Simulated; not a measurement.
# VO: the cost of one run

Computed with an electronic-structure code (DFT LDA+U (U = 6 eV, J = 0.7 eV on V d), plane waves, PAW, unless a step's input says otherwise).

4 further runs of the same task are left out: 4 that didn't finish. Runs told in other sessions of the task aren't counted.

### 1 The system as given

It takes space group F-43m (No. 216, cubic). Conventional cell: a = 4.786 Å, b = 4.786 Å, c = 4.786 Å, α = 90.00°, β = 90.00°, γ = 90.00°. Around V (site symmetry -43m) lie 4 O at 2.07 Å. O (site symmetry -43m) has 4 V at 2.07 Å in its first shell of neighbours.

Structure file:

```cif
data_structure
_symmetry_space_group_name_H-M 'F-43m'
_symmetry_Int_Tables_number 216
_cell_length_a 4.7856
_cell_length_b 4.7856
_cell_length_c 4.7856
_cell_angle_alpha 90.000
_cell_angle_beta 90.000
_cell_angle_gamma 90.000
_cell_volume 109.60
loop_
_atom_site_label
_atom_site_type_symbol
_atom_site_symmetry_multiplicity
_atom_site_Wyckoff_symbol
_atom_site_fract_x
_atom_site_fract_y
_atom_site_fract_z
_atom_site_occupancy
V1 V 4 a 0.00000 0.00000 0.00000 1
O1 O 4 d 0.25000 0.25000 0.75000 1
```

### 2 Ferromagnetic start, free, symmetry kept, no search

File input.yaml:

```yaml
crystal:
  lattice:
    - [0.0, 2.39280915, 2.39280915]
    - [2.39280915, 0.0, 2.39280915]
    - [4.7856183, 4.7856183, 0.0]
  atoms:
    - { symbol: V, position: [0.0, 0.0, 0.0], spin: 3.0 }
    - { symbol: O, position: [0.25, 0.25, 0.125] }
    - { symbol: V, position: [0.0, 0.0, 0.5], spin: 3.0 }
    - { symbol: O, position: [0.25, 0.25, 0.625] }
basis:
  ecutwfc: 420
  ecutrho_ratio: 4
kpoints:
  mp_grid: { grid: [7, 7, 7] }
hamiltonian:
  xc: lda
  hubbard:
    sites:
      - { site: 0, l: d, u: 6.0, j: 0.7 }
      - { site: 2, l: d, u: 6.0, j: 0.7 }
scf:
  occupations: { method: gaussian, width: 0.05 }
  lower_state_search: "off"
  max_iter: 150
output:
  forces: true
  stress: true
  eigenvalues: true
  populations: true
  hubbard: { sites: [{ site: 0, l: d }, { site: 2, l: d }] }
magnetization:
  spin_polarized: true
```

The run is started by

```
> dft run input.yaml --threads 2 --pin off --max-ram 3072MiB --backend cpu --events-out ev --progress --plain --runs-dir out
```

What time and memory should one allow on 2 threads of Intel Xeon Platinum 8488C (Sapphire Rapids), shared host?

About 9.8 s, with a peak of 0.53 GiB.
